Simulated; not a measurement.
**Ca2MgPd2: one candidate structure**

Where does Ca2MgPd2 go from the start given, YAl2Si2 type (P-3m1, No. 164)?

Program: an electronic-structure code. Level of theory: DFT PBE, scalar-relativistic, plane waves, PAW. These are calculated values, not measurements.

### 1 The starting structure

Symmetry: P-3m1, No. 164, trigonal system. The conventional cell has a = 4.451 Å, b = 4.451 Å, c = 6.983 Å, α = 90.00°, β = 90.00°, γ = 120.00°. Ca (site symmetry 3m) is surrounded by 4 Pd at 2.66 to 2.68 Å. Mg (site symmetry -3m) is surrounded by 6 Pd at 3.15 Å and 6 Ca at 3.57 Å. Pd (site symmetry 3m) has 4 Ca at 2.66 to 2.68 Å as nearest neighbours.

As a file:

```cif
data_structure
_symmetry_space_group_name_H-M 'P 1'
_symmetry_Int_Tables_number 1
_cell_length_a 4.4512
_cell_length_b 4.4512
_cell_length_c 6.9829
_cell_angle_alpha 90.000
_cell_angle_beta 90.000
_cell_angle_gamma 120.000
_cell_volume 119.82
loop_
_atom_site_label
_atom_site_type_symbol
_atom_site_fract_x
_atom_site_fract_y
_atom_site_fract_z
_atom_site_occupancy
Ca1 Ca 0.33333 0.66667 0.64440 1
Ca2 Ca 0.66667 0.33333 0.35560 1
Mg1 Mg 0.00000 0.00000 0.00000 1
Pd1 Pd 0.33333 0.66667 0.25990 1
Pd2 Pd 0.66667 0.33333 0.74010 1
```

### 2 Probe: one point at the start

File input.yaml:

```yaml
crystal:
  lattice:
    - [4.4512085656, 0.0, 0.0]
    - [-2.2256042829, 3.8548596954, 0.0]
    - [0.0, 0.0, 6.98293044]
  atoms:
    - { symbol: Ca, position: [0.3333333333, 0.6666666667, 0.6444] }
    - { symbol: Ca, position: [0.6666666667, 0.3333333333, 0.3556] }
    - { symbol: Mg, position: [0.0, 0.0, 0.0] }
    - { symbol: Pd, position: [0.3333333333, 0.6666666667, 0.2599] }
    - { symbol: Pd, position: [0.6666666667, 0.3333333333, 0.7401] }
basis:
  ecutwfc: 420
kpoints:
  mp_grid: { grid: [6, 6, 4] }
hamiltonian:
  xc: pbe
scf:
  occupations: { method: gaussian, width: 0.1 }
  lower_state_search: "off"
output:
  forces: true
  stress: true
  eigenvalues: true
```

Launch:

```sh
$ dft run input.yaml --threads 1 --pin off --max-ram 2560MiB --backend cpu --events-out ev --progress --plain --runs-dir out
```

Output, cut to the lines that bear on the results:

```text
[...]
SCF converged after 8 iterations
Free energy (F): -19503.913892 eV
[...]
E sigma→0 (E₀):  -19503.909917 eV
Entropy (-TS):   -0.007949 eV (-1.590 meV/atom)
Fermi energy:    9.267606 eV
[...]
--- Forces (eV/Å), atoms counted from 1 ---
  atom   1  Ca     0.00000000     0.00000000     1.01359471
  atom   2  Ca    -0.00000000    -0.00000000    -1.01359471
  atom   3  Mg     0.00000000     0.00000000     0.00000000
  atom   4  Pd    -0.00000000     0.00000000    -2.06872399
  atom   5  Pd     0.00000000    -0.00000000     2.06872399
[...]
--- Stress (GPa, compression-positive) ---
        7.760267      -0.000000      -0.000000
       -0.000000       7.760267       0.000000
       -0.000000       0.000000       5.793173
  P = ⅓ Tr σ = 7.1046 GPa (71.046 kbar)
--- Band table (eV; the first three rows and the last of 24) ---
[...]
```

Wall time 7.4 s (1 thread of Arm Neoverse V1, shared host); peak memory 0.39 GiB.

The probe gives pressure 7.1 GPa, largest force 2.07 eV/Å, gap on this mesh none (metal). With stress or forces this large, a rough relaxation on a coarse mesh goes ahead of the careful one.

### 3 A loose first relaxation

input.yaml: that of step 2 with these lines changed.

```diff
@@ -24 +24,6 @@
   eigenvalues: true
+relax:
+  adjacent_minimum: "off"
+  f_tol: 0.04
+  max_steps: 70
+  cell: { stress_tol: 0.4 }
```

Launch:

```sh
$ dft run input.yaml --threads 1 --pin off --max-ram 2560MiB --backend cpu --events-out ev --progress --plain --runs-dir out
```

Output:

```text
Warning: RAYON_NUM_THREADS=1 ignored (pool sized by the plan → 1); use --threads N
Engine: dft, aarch64-unknown-linux-gnu
Pseudopotentials: kind: paw
Pseudopotential: Ca, paw, valence charge 10, recommended cutoff 420 eV (normal), Ca.paw
Pseudopotential: Mg, paw, valence charge 10, recommended cutoff 420 eV (normal), Mg.paw
Pseudopotential: Pd, paw, valence charge 18, recommended cutoff 420 eV (normal), Pd.paw
Functional definition: PBE
  parameter kappa = 0.804
  parameter beta = 0.06672455060314922
  exchange = pbe_x(kappa = kappa, mu = beta*pi^2/3)
  correlation = pbe_c(beta = beta)
Crystal: 5 atoms, lattice volume = 119.819 Å³
Basis set: ecut = 420 eV, 2333 PW (Γ), exchange–correlation on 60×60×96 points (8 copies of the dense FFT grid, shifted against one another)
Bands: 40, of which v1, the nominal top of the filled ones, is band 33 counted from 1 (32 counted from 0)
Symmetry: 12 space group operations
Space group: P-3m1 (ITA 164), of the structure as read, at distance tolerance 4.9e-5 Å
k-points: 24 of 144
Non-local potential: Ca, projectors of the file, l = 0: 3, l = 1: 2, l = 2: 2
Non-local potential: Mg, projectors of the file, l = 0: 3, l = 1: 2, l = 2: 1
Non-local potential: Pd, projectors of the file, l = 0: 2, l = 1: 2, l = 2: 2, l = 3: 1
PAW form: soft (Blöchl's): semilocal exchange-correlation on the pseudo side does not see the compensation charge
PAW one-centre angular grid: Ca, 110 points (default); XC on 64 Gauss nodes
PAW one-centre angular grid: Mg, 110 points (default); XC on 64 Gauss nodes
PAW one-centre angular grid: Pd, 590 points (default); XC on 64 Gauss nodes
Initial density: superposition of atomic densities (neutral atoms: chi_scale 0, normalization atom), corrected by the library's trained network
Initial wavefunctions: pseudopotential atomic-orbital guess
Functional: x = pbe(κ = 0.804, μ = 0.2195149727645171), c = pbe(β = 0.06672455060314922)
SCF iter   1: F=—  HF=-19503.914150 eV  |F-HF|=—  |Δ(HF+E_count)|=         —  Δρ=2.56e-3  dr2=2.36e-2  ethr=1.77e-3  ⟨swp⟩=8.2  Hψ=4269  notcnv=0
preconditioner: auto → Resta (q_TF=auto, 2.470 Å⁻¹)  ε∞=12.9  [insulator: Δε(μ)=0.176 eV  Ē_g=5.013 eV  σ=0.100 eV  W_gap=0.79  n_scr=34 (ndim 8)  ℏωp=17.3 eV  f_vac=0.005  D(μ)=1.60/eV (n_scr^D=2)  ε∞_Penn≈12.9]
SCF iter   2: F=—  HF=-19503.914277 eV  |F-HF|=—  |Δ(HF+E_count)|=   1.27e-4  Δρ=1.55e-3  dr2=5.00e-3  ethr=3.57e-5  ⟨swp⟩=2.0  Hψ=1374  notcnv=0  defer=1
SCF iter   3: F=—  HF=-19503.913993 eV  |F-HF|=—  |Δ(HF+E_count)|=   2.85e-4  Δρ=1.02e-3  dr2=1.39e-3  ethr=7.58e-6  ⟨swp⟩=2.0  Hψ=1257  notcnv=0  defer=1
SCF iter   4: F=—  HF=-19503.913930 eV  |F-HF|=—  |Δ(HF+E_count)|=   6.30e-5  Δρ=3.72e-4  dr2=3.10e-4  ethr=2.11e-6  ⟨swp⟩=2.0  Hψ=1163  notcnv=0  defer=1
SCF iter   5: F=—  HF=-19503.913959 eV  |F-HF|=—  |Δ(HF+E_count)|=   2.91e-5  Δρ=1.07e-4  dr2=2.47e-5  ethr=4.70e-7  ⟨swp⟩=2.0  Hψ=1255  notcnv=0  defer=1
SCF iter   6: F=—  HF=-19503.913892 eV  |F-HF|=—  |Δ(HF+E_count)|=   6.68e-5  Δρ=4.56e-5  dr2=5.83e-6  ethr=3.74e-8  ⟨swp⟩=2.1  Hψ=1329  notcnv=0  defer=1
SCF iter   7: F=—  HF=-19503.913892 eV  |F-HF|=—  |Δ(HF+E_count)|=   1.61e-8  Δρ=1.51e-5  dr2=7.94e-7  ethr=8.84e-9  ⟨swp⟩=2.0  Hψ=1051  notcnv=0  defer=1
SCF iter   8: F=-19503.913892 eV  HF=-19503.913892 eV  |F-HF|=1.51e-8  |Δ(HF+E_count)|=   4.78e-8  Δρ=4.15e-6  dr2=2.76e-8  ethr=1.52e-10  ⟨swp⟩=7.3  Hψ=4120  notcnv=0
SCF 1 converged in 8 iterations: F = -19503.913892 eV  dr2 = 2.76e-8
relax step   1: F+E_penalty+E_count = -19503.91389180 eV  Δ(F+E_penalty+E_count) = +0.000e0 eV  max|allowed force component| = 2.069e0 eV/Å  Δτ_max = 0.0000 Å  P = +7.105 GPa  Ω = 119.819 Å³  (8 SCF iters, dr2 threshold 1.00e-7 eV, accepted)
Crystal: 5 atoms, lattice volume = 127.182 Å³
Basis set: ecut = 420 eV, 2477 PW (Γ), exchange–correlation on 60×60×96 points (8 copies of the dense FFT grid, shifted against one another)
Initial density: handed on by an earlier stage of this run
Initial wavefunctions: those handed on with the density
iter 1 solved again at ethr=1.29e-3 eV; its pass at ethr=3.10e-3 eV (dr2=8.53e-1 eV) is discarded
SCF iter   1: F=—  HF=-19505.129455 eV  |F-HF|=—  |Δ(HF+E_count)|=         —  Δρ=2.61e-2  dr2=8.64e-1  ethr=1.29e-3  ⟨swp⟩=1.0  Hψ=4789  notcnv=0
preconditioner: auto → LDOS  [metal: Δε(μ)=0.061 eV  Ē_g=4.919 eV  σ=0.100 eV  W_gap=0.33  n_scr=34 (ndim 8)  ℏωp=16.8 eV  f_vac=0.013  D(μ)=2.76/eV (n_scr^D=22)  β→1.0]
SCF iter   2: F=—  HF=-19504.995972 eV  |F-HF|=—  |Δ(HF+E_count)|=   1.33e-1  Δρ=1.57e-2  dr2=6.90e-1  ethr=1.29e-3  ⟨swp⟩=3.1  Hψ=1902  notcnv=0
SCF iter   3: F=—  HF=-19504.851684 eV  |F-HF|=—  |Δ(HF+E_count)|=   1.44e-1  Δρ=3.23e-3  dr2=1.29e-2  ethr=1.05e-3  ⟨swp⟩=2.0  Hψ=1564  notcnv=0  defer=36
SCF iter   4: F=—  HF=-19504.854307 eV  |F-HF|=—  |Δ(HF+E_count)|=   2.62e-3  Δρ=3.57e-3  dr2=2.50e-2  ethr=1.96e-5  ⟨swp⟩=2.0  Hψ=1662  notcnv=0  defer=36
SCF iter   5: F=—  HF=-19504.850437 eV  |F-HF|=—  |Δ(HF+E_count)|=   3.87e-3  Δρ=1.01e-3  dr2=1.17e-3  ethr=1.96e-5  ⟨swp⟩=2.0  Hψ=1241  notcnv=0  defer=36
SCF iter   6: F=—  HF=-19504.850363 eV  |F-HF|=—  |Δ(HF+E_count)|=   7.40e-5  Δρ=1.85e-4  dr2=3.42e-5  ethr=1.78e-6  ⟨swp⟩=2.0  Hψ=1375  notcnv=0  defer=36
SCF iter   7: F=—  HF=-19504.850379 eV  |F-HF|=—  |Δ(HF+E_count)|=   1.59e-5  Δρ=5.20e-5  dr2=2.59e-6  ethr=5.18e-8  ⟨swp⟩=2.0  Hψ=1417  notcnv=0  defer=36
SCF iter   8: F=-19504.850380 eV  HF=-19504.850380 eV  |F-HF|=1.63e-7  |Δ(HF+E_count)|=   1.21e-6  Δρ=1.26e-5  dr2=1.79e-7  ethr=7.58e-10  ⟨swp⟩=9.2  Hψ=4089  notcnv=0
SCF 2 converged in 8 iterations: F = -19504.850380 eV  dr2 = 1.79e-7
relax step   2: F+E_penalty+E_count = -19504.85038008 eV  Δ(F+E_penalty+E_count) = -9.365e-1 eV  max|allowed force component| = 1.149e0 eV/Å  Δτ_max = 0.1949 Å  P = +1.314 GPa  Ω = 127.182 Å³  energy of the carried Pulay correction = -9.610e-4 eV  (8 SCF iters, dr2 threshold 5.00e-7 eV, accepted)
Crystal: 5 atoms, lattice volume = 126.036 Å³
Basis set: ecut = 420 eV, 2465 PW (Γ), exchange–correlation on 60×60×96 points (8 copies of the dense FFT grid, shifted against one another)
iter 1 solved again at ethr=2.77e-3 eV; its pass at ethr=3.10e-3 eV (dr2=1.83e0 eV) is discarded
SCF iter   1: F=—  HF=-19505.697004 eV  |F-HF|=—  |Δ(HF+E_count)|=         —  Δρ=2.91e-2  dr2=1.83e0  ethr=2.77e-3  ⟨swp⟩=1.0  Hψ=5211  notcnv=0
preconditioner: auto → LDOS  [metal: Δε(μ)=0.025 eV  Ē_g=4.542 eV  σ=0.100 eV  W_gap=0.14  n_scr=34 (ndim 8)  ℏωp=16.9 eV  f_vac=0.013  D(μ)=3.15/eV (n_scr^D=22)  β→1.0]
SCF iter   2: F=—  HF=-19506.084821 eV  |F-HF|=—  |Δ(HF+E_count)|=   3.88e-1  Δρ=4.12e-2  dr2=4.16e0  ethr=2.77e-3  ⟨swp⟩=3.2  Hψ=2007  notcnv=0  recentre
SCF iter   3: F=—  HF=-19505.308144 eV  |F-HF|=—  |Δ(HF+E_count)|=   7.77e-1  Δρ=9.23e-3  dr2=1.03e-1  ethr=2.77e-3  ⟨swp⟩=2.7  Hψ=1863  notcnv=0  defer=39
SCF iter   4: F=—  HF=-19505.290347 eV  |F-HF|=—  |Δ(HF+E_count)|=   1.78e-2  Δρ=2.61e-3  dr2=1.26e-2  ethr=1.56e-4  ⟨swp⟩=2.0  Hψ=1321  notcnv=0  defer=39
SCF iter   5: F=—  HF=-19505.288719 eV  |F-HF|=—  |Δ(HF+E_count)|=   1.63e-3  Δρ=6.19e-4  dr2=9.71e-4  ethr=1.91e-5  ⟨swp⟩=2.0  Hψ=1184  notcnv=0  defer=39
SCF iter   6: F=—  HF=-19505.288635 eV  |F-HF|=—  |Δ(HF+E_count)|=   8.49e-5  Δρ=1.55e-4  dr2=4.07e-5  ethr=1.47e-6  ⟨swp⟩=2.2  Hψ=1182  notcnv=0  defer=39
SCF iter   7: F=—  HF=-19505.288655 eV  |F-HF|=—  |Δ(HF+E_count)|=   2.09e-5  Δρ=6.27e-5  dr2=7.51e-6  ethr=6.17e-8  ⟨swp⟩=2.0  Hψ=1397  notcnv=0  defer=39
SCF iter   8: F=—  HF=-19505.288654 eV  |F-HF|=—  |Δ(HF+E_count)|=   1.54e-6  Δρ=1.92e-5  dr2=6.98e-7  ethr=1.14e-8  ⟨swp⟩=2.0  Hψ=1362  notcnv=0  defer=39
SCF iter   9: F=-19505.288654 eV  HF=-19505.288654 eV  |F-HF|=1.15e-8  |Δ(HF+E_count)|=   1.40e-8  Δρ=4.24e-6  dr2=2.29e-8  ethr=7.58e-10  ⟨swp⟩=10.1  Hψ=3824  notcnv=0
SCF 3 converged in 9 iterations: F = -19505.288654 eV  dr2 = 2.29e-8
relax step   3: F+E_penalty+E_count = -19505.28865389 eV  Δ(F+E_penalty+E_count) = -4.383e-1 eV  max|allowed force component| = 8.705e-1 eV/Å  Δτ_max = 0.1988 Å  P = -0.132 GPa  Ω = 126.036 Å³  energy of the carried Pulay correction = -8.152e-4 eV  (9 SCF iters, dr2 threshold 5.00e-7 eV, accepted)
[... 14 lines left out ...]
relax step   4: F+E_penalty+E_count = -19505.66897038 eV  Δ(F+E_penalty+E_count) = -3.803e-1 eV  max|allowed force component| = 7.059e-1 eV/Å  Δτ_max = 0.1949 Å  P = -0.170 GPa  Ω = 122.588 Å³  energy of the carried Pulay correction = -3.683e-4 eV  (9 SCF iters, dr2 threshold 5.00e-7 eV, accepted)
[... 13 lines left out ...]
relax step   5: F+E_penalty+E_count = -19505.94037601 eV  Δ(F+E_penalty+E_count) = -2.714e-1 eV  max|allowed force component| = 3.565e-1 eV/Å  Δτ_max = 0.1950 Å  P = +0.476 GPa  Ω = 119.826 Å³  energy of the carried Pulay correction = -1.031e-6 eV  (8 SCF iters, dr2 threshold 5.00e-7 eV, accepted)
[... 13 lines left out ...]
relax step   6: F+E_penalty+E_count = -19505.98894063 eV  Δ(F+E_penalty+E_count) = -4.856e-2 eV  max|allowed force component| = 9.578e-2 eV/Å  Δτ_max = 0.1126 Å  P = -0.430 GPa  Ω = 121.924 Å³  energy of the carried Pulay correction = -2.808e-4 eV  (8 SCF iters, dr2 threshold 5.00e-7 eV, accepted)
[... 10 lines left out ...]
relax step   7: F+E_penalty+E_count = -19505.99082199 eV  Δ(F+E_penalty+E_count) = -1.881e-3 eV  max|allowed force component| = 4.069e-2 eV/Å  Δτ_max = 0.0173 Å  P = +0.147 GPa  Ω = 120.864 Å³  energy of the carried Pulay correction = -1.401e-4 eV  (6 SCF iters, dr2 threshold 5.00e-7 eV, accepted)
[... 9 lines left out ...]
relax step   8: F+E_penalty+E_count = -19505.99127216 eV  Δ(F+E_penalty+E_count) = -4.502e-4 eV  max|allowed force component| = 3.962e-3 eV/Å  Δτ_max = 0.0040 Å  P = -0.001 GPa  Ω = 121.150 Å³  energy of the carried Pulay correction = -1.781e-4 eV  (5 SCF iters, dr2 threshold 1.03e-7 eV, accepted)
Basis set: ecut = 420 eV, 2355 PW (Γ), exchange–correlation on 64×64×90 points (8 copies of the dense FFT grid, shifted against one another)
Initial wavefunctions: pseudopotential atomic-orbital guess (no wavefunctions were taken with the density)
iter 1 solved again at ethr=2.13e-6 eV; its pass at ethr=3.10e-3 eV (dr2=1.41e-3 eV) is discarded
SCF iter   1: F=—  HF=-19505.991184 eV  |F-HF|=—  |Δ(HF+E_count)|=         —  Δρ=2.39e-4  dr2=4.35e-6  ethr=2.13e-6  ⟨swp⟩=2.5  Hψ=6161  notcnv=0
eigensolver tolerance schedule: the retry pair's looser diagonalisation over-reported the residual by 322.77 of it (diagonalisation noise at 0.29 of the residual, at the tolerance the schedule requests for it); recorded, not acted on — ethr = c·dr2/N_el stays at c = 1.0e-1
preconditioner: auto → LDOS  [metal: Δε(μ)=0.094 eV  Ē_g=4.712 eV  σ=0.100 eV  W_gap=0.49  n_scr=22 (ndim 8)  ℏωp=17.2 eV  f_vac=0.018  D(μ)=2.51/eV (n_scr^D=20)  β→1.0]
SCF iter   2: F=—  HF=-19505.991499 eV  |F-HF|=—  |Δ(HF+E_count)|=   3.16e-4  Δρ=5.01e-5  dr2=2.49e-6  ethr=6.59e-9  ⟨swp⟩=2.1  Hψ=1754  notcnv=0
SCF iter   3: F=—  HF=-19505.991499 eV  |F-HF|=—  |Δ(HF+E_count)|=   3.86e-7  Δρ=3.75e-5  dr2=1.97e-6  ethr=3.77e-9  ⟨swp⟩=2.0  Hψ=1750  notcnv=0
SCF iter   4: F=—  HF=-19505.991499 eV  |F-HF|=—  |Δ(HF+E_count)|=   1.14e-7  Δρ=1.44e-5  dr2=2.76e-7  ethr=2.98e-9  ⟨swp⟩=2.0  Hψ=1040  notcnv=0
SCF iter   5: F=—  HF=-19505.991499 eV  |F-HF|=—  |Δ(HF+E_count)|=   4.23e-8  Δρ=3.10e-6  dr2=1.29e-8  ethr=4.19e-10  ⟨swp⟩=2.0  Hψ=1190  notcnv=0
SCF iter   6: F=-19505.991499 eV  HF=-19505.991499 eV  |F-HF|=2.18e-10  |Δ(HF+E_count)|=   1.82e-9  Δρ=4.39e-7  dr2=2.72e-10  ethr=4.85e-12  ⟨swp⟩=4.7  Hψ=3209  notcnv=0
SCF 9 converged in 6 iterations: F = -19505.991499 eV  dr2 = 2.72e-10
relax step   9: F+E_penalty+E_count = -19505.99149894 eV  Δ(F+E_penalty+E_count) = -2.268e-4 eV  max|allowed force component| = 4.108e-3 eV/Å  Δτ_max = 0.0000 Å  P = +0.008 GPa  Ω = 121.150 Å³  stress off target by 1.47e-2 GPa  SCF on the basis re-selected at this cell (its energy is not comparable with the rows above)  (6 SCF iters)
basis re-selected at this cell: Δ(F+E_penalty+E_count) = -2.268e-4 eV, ΔP = +0.009 GPa vs the last step (what re-selecting the basis moved, of the pressure what is left beyond the Pulay correction that the steps carried, after the strain that the cell walked since its last selection, with what the two solves' SCF thresholds leave and, on support functions, any second-order correction that the steps lacked; it is no measure of the basis error at this ecutwfc). The dense FFT grid was sized anew with the basis: this SCF ran on 32×32×45 points, the steps before it on 30×30×48, so part of this shift can come from that change (see relax.cell in the input reference). This SCF's stress stands 1.47e-2 GPa from its target on what of the cell is left free (relax.cell.stress_tol is 4.00e-1 GPa) and its largest allowed force component is 4.11e-3 eV/Å (relax.f_tol is 4.00e-2 eV/Å): within both
SCF converged after 6 iterations
Free energy (F): -19505.991499 eV
Harris-Foulkes:  -19505.991499 eV  (|F-HF|=2.18e-10)
Internal energy: -19505.978971 eV  (E = F + TS)
E sigma→0 (E₀):  -19505.985235 eV
Entropy (-TS):   -0.012528 eV (-2.506 meV/atom)
Fermi energy:    9.341733 eV
--- Per-component energies (eV) ---
  E_band       = -1221.571737
  E_kinetic    = 1664.276070
  E_local      = -9495.453838  (includes V_loc(G=0)·N_el)
  E_nonlocal   = 656.067276
  E_hartree    = 3788.400025
  E_xc         = -641.536690
  E_vxc        = -803.770290  (∫ρ·V_xc dr)
  E_paw        = -9510.957700  (= ΣΔE_a)
  E_vpaw       = -819.490363  (= ΣTr[D̂ρ^β])
  E_aug_tail   = 0.000377  (compensation charges beyond the density's cutoff)
  E_ewald      = -5966.774490
  E_smearing   = -0.012528  (= −TS)
  E_closure    = 0.000000  (closes the sum)
  Σ components = -19505.991499   (vs F -19505.991499, Δ=0.00e0)
--- Forces (eV/Å), atoms counted from 1 ---
  atom   1  Ca    -0.00000000     0.00000000     0.00016332
  atom   2  Ca     0.00000000    -0.00000000    -0.00016332
  atom   3  Mg    -0.00000000    -0.00000000     0.00000000
  atom   4  Pd    -0.00000000    -0.00000000    -0.00410773
  atom   5  Pd     0.00000000     0.00000000     0.00410773
  max |Σ_I F_I| component: 5.78e-19 eV/Å
--- Stress (GPa, compression-positive) ---
        0.004369      -0.000000      -0.000000
       -0.000000       0.004369       0.000000
       -0.000000       0.000000       0.014735
  P = ⅓ Tr σ = 0.0078 GPa (0.078 kbar)
--- Band table (eV; the first three rows and the last of 24) ---
  k-point 0: bands = ["-74.8457", "-74.8425", "-66.1369", "-40.5967", "-40.5967", "-40.5857", "-40.5779", "-40.5779", "-40.5725", "-32.9244", "-32.8775", "-32.8775", "-31.7808", "-31.7516", "-12.8755", "-12.8349", "-12.8349", "-12.7632", "-12.7632", "-12.7606", "3.6607", "6.0182", "6.0182", "6.0710", "6.0778", "6.0778", "6.7054", "7.1575", "7.1575", "7.2675", "7.2675", "7.7141", "8.7993", "11.4658", "11.4658", "11.5194", "11.5194", "12.2956", "12.2956", "13.2111"]
  k-point 1: bands = ["-74.8457", "-74.8425", "-66.1369", "-40.5967", "-40.5967", "-40.5857", "-40.5779", "-40.5779", "-40.5726", "-32.9244", "-32.8775", "-32.8775", "-31.7802", "-31.7520", "-12.8735", "-12.8352", "-12.8352", "-12.7657", "-12.7631", "-12.7631", "3.8329", "6.0247", "6.0247", "6.0385", "6.0970", "6.0970", "6.5474", "7.1514", "7.1514", "7.2796", "7.2796", "7.2894", "9.5046", "11.0684", "11.0684", "11.5064", "11.5064", "12.6964", "12.6964", "12.9109"]
  k-point 2: bands = ["-74.8457", "-74.8425", "-66.1369", "-40.5967", "-40.5967", "-40.5857", "-40.5779", "-40.5779", "-40.5726", "-32.9244", "-32.8775", "-32.8775", "-31.7796", "-31.7525", "-12.8713", "-12.8354", "-12.8354", "-12.7711", "-12.7629", "-12.7629", "4.0566", "5.8134", "6.0320", "6.0320", "6.1158", "6.1158", "6.4405", "7.1458", "7.1458", "7.1896", "7.2915", "7.2915", "10.0084", "10.8461", "10.8461", "11.4142", "11.4142", "12.5334", "13.2354", "13.2354"]
  k-point 23: bands = ["-74.8441", "-74.8441", "-66.1369", "-40.5996", "-40.5951", "-40.5951", "-40.5753", "-40.5717", "-40.5717", "-32.9242", "-32.8776", "-32.8776", "-31.7651", "-31.7651", "-12.8800", "-12.8800", "-12.8634", "-12.7562", "-12.7484", "-12.7484", "5.5253", "6.0899", "6.0899", "6.3356", "6.4929", "6.4929", "6.8271", "6.9446", "6.9446", "6.9521", "8.0044", "8.0044", "8.2693", "9.1135", "9.1135", "9.8505", "11.4259", "12.5242", "12.5242", "13.3257"]
--- Relaxed structure (8 steps of the walk, 8 accepted, 1 SCFs on fresh bases) ---
  F+E_penalty+E_count = -19505.99149894 eV   max|allowed force component| = 4.108e-3 eV/Å   (the final SCF, on the basis selected at the relaxed cell)
  cell:  # Å, volume = 121.1500 Å³
    - [4.692840706099036, 6.086921049861271e-11, 2.3105309800418777e-28]
    - [-2.346420353102232, 4.064119267365033, -5.142295802158512e-18]
    - [4.832790476805789e-28, -9.31507155257578e-18, 6.352156637243867]
  atoms:
    - { symbol: Ca, position: [0.3333333333333333, 0.6666666666666667, 0.6760217720057684] }
    - { symbol: Ca, position: [0.6666666666666666, 0.3333333333333333, 0.3239782279942317] }
    - { symbol: Mg, position: [1.6152172647905786e-34, -4.725486484911773e-35, 8.197972928287491e-19] }
    - { symbol: Pd, position: [0.3333333333333333, 0.6666666666666667, 0.1324538920693533] }
    - { symbol: Pd, position: [0.6666666666666666, 0.3333333333333333, 0.8675461079306468] }
```

It took 71 s on 1 thread of Arm Neoverse V1, shared host; peak memory 0.41 GiB.

Step by step:

| step | E - E(step 1) (eV/cell) | largest force component (eV/Å) | pressure (GPa) | volume (Å³) |
| --- | --- | --- | --- | --- |
| 1 | 0.0000 | 2.0687 | 7.10 | 119.82 |
| 2 | -0.9365 | 1.1485 | 1.31 | 127.18 |
| 3 | -1.3748 | 0.8705 | -0.13 | 126.04 |
| 4 | -1.7551 | 0.7059 | -0.17 | 122.59 |
| 5 | -2.0265 | 0.3565 | 0.48 | 119.83 |
| 6 | -2.0750 | 0.0958 | -0.43 | 121.92 |
| 7 | -2.0769 | 0.0407 | 0.15 | 120.86 |
| 8 | -2.0774 | 0.0040 | 0.00 | 121.15 |
| 9 | -2.0776 | 0.0041 | 0.01 | 121.15 |

Step 1 is the start. Step 9 repeats the geometry before it on a plane-wave basis chosen anew for that cell, so its energy need not be comparable with the rows above.

|  | before | after | change |
| --- | --- | --- | --- |
| a (Å) | 4.451 | 4.693 | +5.4 % |
| b (Å) | 4.451 | 4.693 | +5.4 % |
| c (Å) | 6.983 | 6.352 | -9.0 % |
| volume (Å³/atom) | 23.96 | 24.23 | +1.1 % |
| shortest distance (Å) | 2.655 | 2.837 | +6.8 % |
| space group (0.01 Å) | P-3m1 | P-3m1 | same |

The run keeps the 12 symmetry operations of the start, so it could not have lowered the symmetry.

(Part 1 of 3 ends here.)
